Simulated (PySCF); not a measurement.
# C₅H₁₄N₂: a tour of settings

Which settings matter for C₅H₁₄N₂ (`CCC(CN)CN`)?

The runs use PySCF 2.14.0, with density-fitted response routines of our own; the level of theory stands in each step. All values are computed, except where a source is named. Atoms count from 0, in the outputs and in this text.

## Step 1: The starting structure

21 atoms, charge 0, multiplicity 1; geometry from: GFN2-xTB.

Bonds of the start (Å): C0–C1 1.52, C1–C2 1.53, C2–C3 1.54, C3–N4 1.46, C2–C5 1.54, C5–N6 1.45, C0–H7 1.09, C0–H8 1.09, C0–H9 1.09, C1–H10 1.09, C1–H11 1.09, C2–H12 1.10, C3–H13 1.10, C3–H14 1.10, N4–H15 1.01, N4–H16 1.01, C5–H17 1.10, C5–H18 1.10, N6–H19 1.02, N6–H20 1.01.

## Step 2: Excited states and response: PBE0/def2-SVPD

Job settings and geometry (Å):

```
{"job": {"kind": "uv", "xc": "PBE0", "basis": "def2-SVPD", "nstates": 12, "ntriplets": 5, "tda": false, "scf": {"aux": "cc-pvdz-ri", "max_cycle": 77}}, "charge": 0, "multiplicity": 1}
C     -2.316350    -0.388302    -0.367366
C     -0.864886    -0.830521    -0.514155
C      0.035160    -0.382989     0.642278
C      0.079834     1.141497     0.835120
N      0.559935     1.849085    -0.345390
C      1.444788    -0.964170     0.464234
N      1.995704    -0.620714    -0.835467
H     -2.715006    -0.702819     0.595479
H     -2.924174    -0.835488    -1.150862
H     -2.417824     0.692090    -0.440867
H     -0.831317    -1.920987    -0.553584
H     -0.446294    -0.466080    -1.451596
H     -0.370724    -0.794371     1.574944
H      0.776656     1.364642     1.650007
H     -0.917173     1.483517     1.158949
H     -0.095281     1.728062    -1.110544
H      0.627118     2.842628    -0.150734
H      2.070448    -0.616841     1.306203
H      1.391061    -2.057499     0.524544
H      1.937376     0.388640    -0.950856
H      2.972027    -0.892437    -0.880807
```

With the program's defaults for keys left out, this is: TDDFT PBE0/def2-SVPD, vertical, gas phase, core orbitals frozen in the response.

Command:

```
$ OMP_NUM_THREADS=1 python probes_run.py task.json out
```

The driver reads the jobs from task.json and runs them one after another.

What it wrote:

```text
final grid: 153232 points
cycle   1  E = -307.8357753523  dE =  5.050e-01  |g| = 4.944e-01  |ddm| = 6.630e+00
cycle   2  E = -307.8037657878  dE =  3.201e-02  |g| = 6.330e-01  |ddm| = 3.570e+00
cycle   3  E = -307.8992034401  dE = -9.544e-02  |g| = 5.300e-02  |ddm| = 1.991e+00
cycle   4  E = -307.8997385048  dE = -5.351e-04  |g| = 2.133e-02  |ddm| = 1.493e-01
cycle   5  E = -307.8998442303  dE = -1.057e-04  |g| = 5.545e-03  |ddm| = 5.028e-02
cycle   6  E = -307.8998515375  dE = -7.307e-06  |g| = 1.058e-03  |ddm| = 2.161e-02
cycle   7  E = -307.8998518078  dE = -2.702e-07  |g| = 2.730e-04  |ddm| = 2.805e-03
cycle   8  E = -307.8998518248  dE = -1.700e-08  |g| = 7.618e-05  |ddm| = 9.706e-04
cycle   9  E = -307.8998518263  dE = -1.518e-09  |g| = 1.316e-05  |ddm| = 2.399e-04
cycle  10  E = -307.8998518263  dE = -4.297e-11  |g| = 5.619e-06  |ddm| = 9.454e-05
converged SCF energy = -307.8998518263

Static polarisability (au): isotropic 79.600, principal 74.387 78.710 85.702

Singlet excitations
state   eV       nm        f      main configurations
  1   5.8527    211.8   0.00169   H->L 0.87
  2   6.2699    197.7   0.00884   H-1->L 0.60, H->L+1 0.25
  3   6.4391    192.5   0.00795   H->L+1 0.59, H-1->L 0.28
  4   6.6127    187.5   0.01689   H->L+2 0.39, H->L+3 0.33, H->L+1 0.12
  5   6.8617    180.7   0.00595   H->L+3 0.47, H->L+2 0.46
  6   7.0977    174.7   0.02020   H-1->L+1 0.86
  7   7.3139    169.5   0.01250   H->L+4 0.51, H-1->L+2 0.32
  8   7.4423    166.6   0.01068   H-1->L+2 0.47, H->L+4 0.25, H-1->L+3 0.12
  9   7.5390    164.5   0.02310   H-1->L+3 0.73, H-1->L+2 0.10
 10   7.6596    161.9   0.00122   H->L+5 0.89
 11   7.8333    158.3   0.03659   H->L+6 0.86
 12   7.9533    155.9   0.00201   H->L+7 0.83

Triplet excitations (Tamm-Dancoff, eV): 5.7205 6.0203 6.3516 6.4726 6.8131
```

Wall time 1.8 min (1 thread of Intel Xeon Platinum 8259CL at 2.50GHz, shared host); peak memory 0.94 GiB.

It converged, yet the result is unsound: the fitting basis cc-pvdz-ri is not made for Coulomb and exchange fitting here.

## Step 3: Spin-spin couplings: OPBE/6-31G in chloroform

Settings changed since step 2:

```diff
@@ -1,2 +1,2 @@
-{"job": {"kind": "uv", "xc": "PBE0", "basis": "def2-SVPD", "nstates": 12, "ntriplets": 5, "tda": false, "scf": {"aux": "cc-pvdz-ri", "max_cycle": 77}}, "charge": 0, "multiplicity": 1}
+{"job": {"kind": "j", "xc": "OPBE", "basis": "6-31G", "solvent": "chloroform", "scf": {"conv": 1e-08}, "grid": 4}, "charge": 0, "multiplicity": 1}
 C     -2.316350    -0.388302    -0.367366
```

Method: OPBE/6-31G indirect spin-spin coupling, non-relativistic, IEF-PCM chloroform.

What it wrote:

```text
final grid: 418704 points
cycle   1  E = -308.1329021157  dE =  4.229e-01  |g| = 6.322e-01  |ddm| = 3.919e+00
cycle   2  E = -308.0133775816  dE =  1.195e-01  |g| = 9.411e-01  |ddm| = 1.892e+00
cycle   3  E = -308.2397129742  dE = -2.263e-01  |g| = 4.621e-02  |ddm| = 1.128e+00
cycle   4  E = -308.2401052606  dE = -3.923e-04  |g| = 2.815e-02  |ddm| = 8.739e-02
cycle   5  E = -308.2402967056  dE = -1.914e-04  |g| = 2.782e-03  |ddm| = 2.823e-02
cycle   6  E = -308.2402985593  dE = -1.854e-06  |g| = 1.477e-03  |ddm| = 6.191e-03
cycle   7  E = -308.2402990849  dE = -5.257e-07  |g| = 2.685e-04  |ddm| = 1.732e-03
cycle   8  E = -308.2402991045  dE = -1.958e-08  |g| = 5.752e-05  |ddm| = 4.522e-04
cycle   9  E = -308.2402991052  dE = -6.895e-10  |g| = 2.096e-05  |ddm| = 8.236e-05
converged SCF energy = -308.2402991052

Indirect spin-spin couplings (Hz)
  i      j    bonds     total        FC       PSO       DSO        SD
  0 C    1 C    1     37.807    37.745    -0.138     0.200         -
  0 C    2 C    2     -0.765    -0.694    -0.103     0.032         -
  0 C    3 C    3      1.258     1.258    -0.029     0.029         -
  0 C    5 C    3      4.432     4.458     0.027    -0.054         -
  0 C    7 H    1    131.005   129.175     1.055     0.775         -
  0 C    8 H    1    130.641   128.798     1.108     0.734         -
  0 C    9 H    1    130.398   128.538     1.058     0.802         -
  0 C   10 H    2     -4.637    -4.658     0.155    -0.135         -
  0 C   11 H    2     -3.604    -3.641     0.157    -0.120         -
  0 C   12 H    3      2.122     2.034     0.021     0.067         -
  0 C   15 H    5      0.176     0.012    -0.086     0.250         -
  0 C   16 H    5     -0.156    -0.015     0.079    -0.221         -
  0 C   17 H    4      0.388     0.524     0.157    -0.293         -
  0 C   18 H    4     -0.450    -0.373     0.111    -0.188         -
  0 C   20 H    5     -0.270    -0.092     0.140    -0.318         -
  1 C    2 C    1     41.426    41.627    -0.476     0.275         -
  1 C    3 C    2     -2.046    -2.066    -0.020     0.040         -
  1 C    4 N    3     -1.290    -1.289     0.008    -0.011     0.003
  1 C    5 C    2     -0.712    -0.683    -0.076     0.047         -
  1 C    6 N    3     -2.175    -2.181     0.026    -0.018    -0.003
  1 C    7 H    2     -4.968    -5.014     0.150    -0.103         -
  1 C    8 H    2     -3.525    -3.563     0.160    -0.122         -
  1 C    9 H    2     -4.620    -4.679     0.156    -0.097         -
  1 C   10 H    1    139.435   137.534     0.826     1.075         -
  1 C   11 H    1    140.960   139.121     0.703     1.136         -
  1 C   12 H    2     -5.030    -5.106     0.049     0.027         -
  1 C   13 H    3      5.838     6.030     0.188    -0.379         -
  1 C   14 H    3      1.220     1.137     0.032     0.050         -
  1 C   15 H    4      0.186    -0.071    -0.142     0.400         -
  1 C   16 H    4     -0.243    -0.015     0.121    -0.350         -
  1 C   17 H    3      5.043     5.238     0.181    -0.376         -
  1 C   18 H    3      1.198     1.078     0.014     0.106         -
  1 C   19 H    4     -0.234    -0.262    -0.045     0.073         -
  2 C    3 C    1     42.168    42.362    -0.474     0.280         -
  2 C    4 N    2     -0.971    -0.937    -0.010    -0.015    -0.008
  2 C    5 C    1     41.214    41.354    -0.416     0.277         -
  2 C    6 N    2     -0.606    -0.582    -0.012    -0.016     0.003
  2 C    7 H    3      2.400     2.311    -0.066     0.156         -
  2 C    8 H    3      8.810     9.035     0.115    -0.340         -
  2 C    9 H    3      1.102     1.086    -0.042     0.058         -
  2 C   10 H    2     -3.852    -3.950     0.015     0.082         -
  2 C   11 H    2     -4.826    -5.001     0.067     0.107         -
  2 C   12 H    1    143.926   141.938     0.697     1.290         -
  2 C   13 H    2     -4.320    -4.420     0.027     0.072         -
  2 C   14 H    2     -1.844    -1.913    -0.013     0.083         -
  2 C   15 H    3      0.727     0.653    -0.011     0.085         -
  2 C   16 H    3      8.009     8.347     0.139    -0.477         -
  2 C   17 H    2     -2.010    -2.098     0.017     0.070         -
  2 C   18 H    2     -4.139    -4.215     0.027     0.049         -
  2 C   19 H    3      2.173     2.050    -0.095     0.219         -
  2 C   20 H    3      7.813     8.152     0.149    -0.488         -
  3 C    4 N    1     -4.135    -3.457    -0.073    -0.094    -0.512
  3 C    5 C    2     -2.653    -2.561    -0.139     0.046         -
  3 C    6 N    3     -0.116    -0.113    -0.007    -0.003     0.007
  3 C    9 H    4      0.206     0.024    -0.127     0.310         -
  3 C   10 H    3      6.552     6.734     0.188    -0.370         -
  3 C   11 H    3      2.056     1.995    -0.008     0.069         -
  3 C   12 H    2     -1.887    -2.023     0.051     0.085         -
  3 C   13 H    1    145.382   143.780     0.503     1.100         -
  3 C   14 H    1    138.386   136.719     0.561     1.106         -
  3 C   15 H    2     -2.216    -2.182     0.181    -0.215         -
  3 C   16 H    2     -0.818    -0.703     0.173    -0.288         -
  3 C   17 H    3      3.489     3.390    -0.079     0.179         -
  3 C   18 H    3      8.530     8.746     0.152    -0.367         -
  3 C   19 H    4      0.259     0.055    -0.115     0.319         -
  3 C   20 H    4     -0.582    -0.365     0.112    -0.329         -
  4 N    5 C    3      0.217     0.223    -0.009    -0.006     0.009
  4 N    6 N    4      2.110     2.123    -0.007     0.007    -0.014
  4 N   10 H    4      0.242     0.180    -0.068     0.119     0.011
  4 N   12 H    3     -4.784    -4.886    -0.063     0.168    -0.003
  4 N   13 H    2     -1.751    -1.621    -0.183     0.039     0.013
  4 N   14 H    2      0.622     0.571    -0.084     0.080     0.056
  4 N   15 H    1    -59.915   -57.435    -2.007    -0.395    -0.078
  4 N   16 H    1    -60.729   -58.170    -2.119    -0.359    -0.081
  4 N   19 H    5      2.099     2.358     0.097    -0.331    -0.025
  5 C    6 N    1     -4.384    -3.802    -0.006    -0.094    -0.482
  5 C    7 H    4     -0.411    -0.342     0.101    -0.170         -
  5 C    9 H    4     -0.406    -0.302     0.126    -0.229         -
  5 C   10 H    3      2.327     2.200    -0.054     0.181         -
  5 C   11 H    3      1.559     1.495    -0.039     0.102         -
  5 C   12 H    2     -3.153    -3.243     0.034     0.056         -
  5 C   13 H    3      3.130     3.027    -0.075     0.178         -
  5 C   14 H    3      7.817     8.031     0.144    -0.358         -
  5 C   16 H    4     -0.647    -0.421     0.115    -0.342         -
  5 C   17 H    1    137.202   135.509     0.597     1.095         -
  5 C   18 H    1    143.800   142.180     0.536     1.085         -
  5 C   19 H    2     -2.765    -2.646     0.033    -0.152         -
  5 C   20 H    2     -0.735    -0.587     0.149    -0.297         -
  6 N    7 H    5     -0.166    -0.203    -0.059     0.092     0.004
  6 N   11 H    4      0.362     0.507    -0.007    -0.176     0.039
  6 N   12 H    3     -3.576    -3.671    -0.077     0.171     0.001
  6 N   14 H    4     -0.253    -0.324    -0.074     0.137     0.008
  6 N   15 H    5      0.342     0.349    -0.001    -0.020     0.013
  6 N   17 H    2      0.424     0.396    -0.103     0.087     0.045
  6 N   18 H    2     -1.717    -1.597    -0.193     0.048     0.024
  6 N   19 H    1    -60.793   -58.800    -1.557    -0.412    -0.024
  6 N   20 H    1    -57.287   -54.431    -2.394    -0.369    -0.093
  7 H    8 H    2    -19.616   -18.180     0.995    -2.432         -
  7 H    9 H    2    -19.015   -17.689     0.902    -2.228         -
  7 H   10 H    3      2.357     2.729     0.068    -0.439         -
  7 H   11 H    3     12.317    13.957     0.949    -2.588         -
  7 H   12 H    4      0.398    -0.447    -0.790     1.635         -
  7 H   13 H    5     -0.419     0.007     0.337    -0.764         -
  7 H   14 H    5      0.559     0.016    -0.520     1.063         -
  7 H   15 H    6     -0.317    -0.011     0.204    -0.511         -
  7 H   16 H    6     -0.670    -0.019     0.387    -1.038         -
  7 H   17 H    5     -0.184     0.227     0.411    -0.821         -
  7 H   19 H    6     -0.525    -0.015     0.430    -0.940         -
  7 H   20 H    6     -0.538     0.171     0.493    -1.202         -
  8 H    9 H    2    -19.702   -18.341     0.970    -2.331         -
  8 H   10 H    3      4.215     4.420    -0.077    -0.127         -
  8 H   11 H    3      2.048     2.365     0.033    -0.351         -
  8 H   12 H    4     -1.330    -0.554     0.502    -1.277         -
  8 H   13 H    5     -1.048    -0.212     0.624    -1.460         -
  8 H   14 H    5     -0.793    -0.242     0.342    -0.893         -
  8 H   16 H    6     -0.716    -0.029     0.400    -1.087         -
  8 H   18 H    5     -0.363     0.021     0.346    -0.730         -
  8 H   19 H    6     -0.376    -0.000     0.313    -0.689         -
  8 H   20 H    6     -0.598     0.037     0.421    -1.057         -
  9 H   10 H    3     12.220    13.895     0.947    -2.622         -
  9 H   11 H    3      4.229     4.384    -0.091    -0.065         -
  9 H   12 H    4     -0.638    -0.258     0.165    -0.544         -
  9 H   13 H    5     -0.750    -0.216     0.381    -0.915         -
  9 H   14 H    5      0.533    -0.859    -1.152     2.544         -
  9 H   15 H    6      1.408    -0.005    -1.018     2.431         -
  9 H   16 H    6     -0.227    -0.026    -0.041    -0.160         -
  9 H   17 H    5     -0.595    -0.052     0.504    -1.047         -
  9 H   18 H    5     -0.553     0.053     0.524    -1.130         -
  9 H   20 H    6     -0.690     0.019     0.451    -1.160         -
 10 H   11 H    2    -20.456   -19.689     0.675    -1.442         -
 10 H   12 H    3      3.294     3.291    -0.093     0.097         -
 10 H   13 H    4     -0.748     0.135     0.774    -1.657         -
 10 H   14 H    4     -1.474    -0.657     0.622    -1.438         -
 10 H   15 H    5     -0.658    -0.207     0.386    -0.838         -
 10 H   16 H    5     -1.299    -0.232     0.684    -1.751         -
 10 H   17 H    4     -0.956    -0.182     0.600    -1.373         -
 10 H   18 H    4      0.469    -0.501    -0.828     1.798         -
 10 H   19 H    5     -0.607     0.067     0.352    -1.027         -
 10 H   20 H    5     -0.704     0.060     0.367    -1.131         -
 11 H   12 H    3      9.883    11.360     0.986    -2.463         -
 11 H   13 H    4     -1.550    -0.652     0.610    -1.508         -
 11 H   14 H    4     -0.698    -0.246     0.226    -0.678         -
 11 H   15 H    5      1.260    -0.679    -1.414     3.354         -
 11 H   16 H    5     -1.120    -0.251     0.336    -1.205         -
 11 H   17 H    4     -1.589    -0.684     0.630    -1.534         -
 11 H   18 H    4     -0.624    -0.313     0.144    -0.454         -
 11 H   19 H    5      0.910    -0.032    -0.804     1.745         -
 11 H   20 H    5     -1.280    -0.332     0.326    -1.274         -
 12 H   13 H    3      2.232     2.190    -0.081     0.123         -
 12 H   14 H    3      2.664     2.438    -0.272     0.499         -
 12 H   15 H    4     -1.519    -0.556     0.636    -1.599         -
 12 H   17 H    3      1.417     1.396    -0.066     0.087         -
 12 H   18 H    3      3.896     3.758    -0.183     0.320         -
 12 H   19 H    4     -1.557    -0.541     0.676    -1.693         -
 13 H   14 H    2    -17.311   -16.452     0.714    -1.573         -
 13 H   15 H    3     13.114    15.413     1.069    -3.368         -
 13 H   16 H    3      2.097     2.427    -0.051    -0.279         -
 13 H   17 H    4      0.448    -0.681    -0.948     2.077         -
 13 H   18 H    4     -0.710    -0.005     0.528    -1.234         -
 13 H   19 H    5      0.279     0.019    -0.276     0.535         -
 13 H   20 H    5     -0.455     0.167     0.269    -0.892         -
 14 H   15 H    3      2.163     2.604    -0.085    -0.356         -
 14 H   16 H    3      0.889     1.450     0.046    -0.607         -
 14 H   17 H    4     -0.773    -0.095     0.512    -1.190         -
 14 H   18 H    4      1.194     2.048     0.745    -1.599         -
 14 H   19 H    5     -0.745    -0.108     0.475    -1.112         -
 14 H   20 H    5     -0.535     0.520     0.673    -1.728         -
 15 H   16 H    2    -12.938   -10.886     1.782    -3.833         -
 15 H   17 H    5     -0.939    -0.033     0.510    -1.415         -
 15 H   18 H    5     -0.785     0.003     0.540    -1.328         -
 15 H   19 H    6      0.955     0.049    -0.540     1.446         -
 15 H   20 H    6     -0.954    -0.020     0.431    -1.365         -
 16 H   17 H    5     -0.562     0.067     0.289    -0.918         -
 16 H   18 H    5     -0.731     0.355     0.680    -1.767         -
 16 H   19 H    6     -0.736    -0.366     0.135    -0.505         -
 16 H   20 H    6     -0.778     0.161     0.440    -1.379         -
 17 H   18 H    2    -15.270   -14.367     0.756    -1.659         -
 17 H   19 H    3      0.169     0.774    -0.023    -0.582         -
 17 H   20 H    3      2.748     3.113    -0.047    -0.318         -
 18 H   19 H    3     11.784    14.050     1.025    -3.291         -
 18 H   20 H    3      0.353     0.965     0.156    -0.768         -
 19 H   20 H    2    -12.545   -10.429     1.589    -3.705         -
```

It took 62 s on 1 thread of Intel Xeon Platinum 8259CL at 2.50GHz, shared host; peak memory 0.81 GiB.

This basis has no tight s functions, so the Fermi-contact terms are rough.

Beyond four bonds or across contacts, the largest of 1 Hz or more: N4–H19 2.1 Hz, H9–H15 1.4 Hz, H10–H16 -1.3 Hz, H11–H20 -1.3 Hz.

Couplings of 1 Hz or more over one to four bonds, nine at most for each number, with means over like pairs (isotopes 13C, 1H, 15N):

| pair | bonds | J (Hz) | Fermi contact (Hz) | dihedral (°) |
| --- | --- | --- | --- | --- |
| C2–H12 | 1 | 143.9 | 141.9 | – |
| C3–H13 | 1 | 141.3 | 139.6 | – |
| C3–H14 | 1 | 141.1 | 139.4 | – |
| C1–H10 | 1 | 140.2 | 138.3 | – |
| C0–H7 | 1 | 130.7 | 128.8 | – |
| N4–H15 | 1 | -59.7 | -57.2 | – |
| C2–C3 | 1 | 41.7 | 41.9 | – |
| C1–C2 | 1 | 41.4 | 41.6 | – |
| C0–C1 | 1 | 37.8 | 37.7 | – |
| H10–H11 | 2 | -20.5 | -19.7 | – |
| H7–H8 | 2 | -19.4 | -18.1 | – |
| H13–H14 | 2 | -16.3 | -15.4 | – |
| H15–H16 | 2 | -12.7 | -10.7 | – |
| C1–H12 | 2 | -5.0 | -5.1 | – |
| C1–H7 | 2 | -4.4 | -4.4 | – |
| C2–H10 | 2 | -4.3 | -4.5 | – |
| C0–H10 | 2 | -4.1 | -4.1 | – |
| C2–H13 | 2 | -3.2 | -3.3 | – |
| C3–H18 | 3 | 8.2 | 8.4 | 169 |
| H10–H12 | 3 | 6.6 | 7.3 | – |
| H7–H10 | 3 | 6.2 | 7.0 | – |
| C1–H13 | 3 | 5.4 | 5.6 | -178 |
| C2–H15 | 3 | 4.7 | 4.8 | – |
| H13–H15 | 3 | 4.5 | 5.4 | – |
| N4–H12 | 3 | -4.2 | -4.3 | -178 |
| C2–H7 | 3 | 4.1 | 4.1 | – |
| C3–H10 | 3 | 4.1 | 4.1 | – |
| N4–N6 | 4 | 2.1 | 2.1 | – |
| H10–H17 | 4 | -1.3 | -0.4 | – |
| H14–H18 | 4 | 1.2 | 2.0 | – |
| H10–H13 | 4 | -1.2 | -0.3 | – |
| H10–H14 | 4 | -1.0 | -0.5 | – |

Where two rows join the same classes of atoms, they are different kinds of pair (such as cis and trans), each a mean over its own pairs alone.

Means hide unlike values in this fixed geometry: H10–H12 from 3.3 to 9.9 Hz; H7–H10 from 2.0 to 12.3 Hz; C2–H15 from 0.7 to 8.0 Hz. They hold only if the pairs exchange fast.

The spin-dipole term was solved for some atoms only; pairs without it lack that part.

Quadrupole couplings from the field gradients of the same density:

| atom | isotope | eQq/h (MHz) | η |
| --- | --- | --- | --- |
| N6 | 14N | -4.733 | 0.27 |
| N4 | 14N | -4.683 | 0.13 |

[end of part 1 of 3]
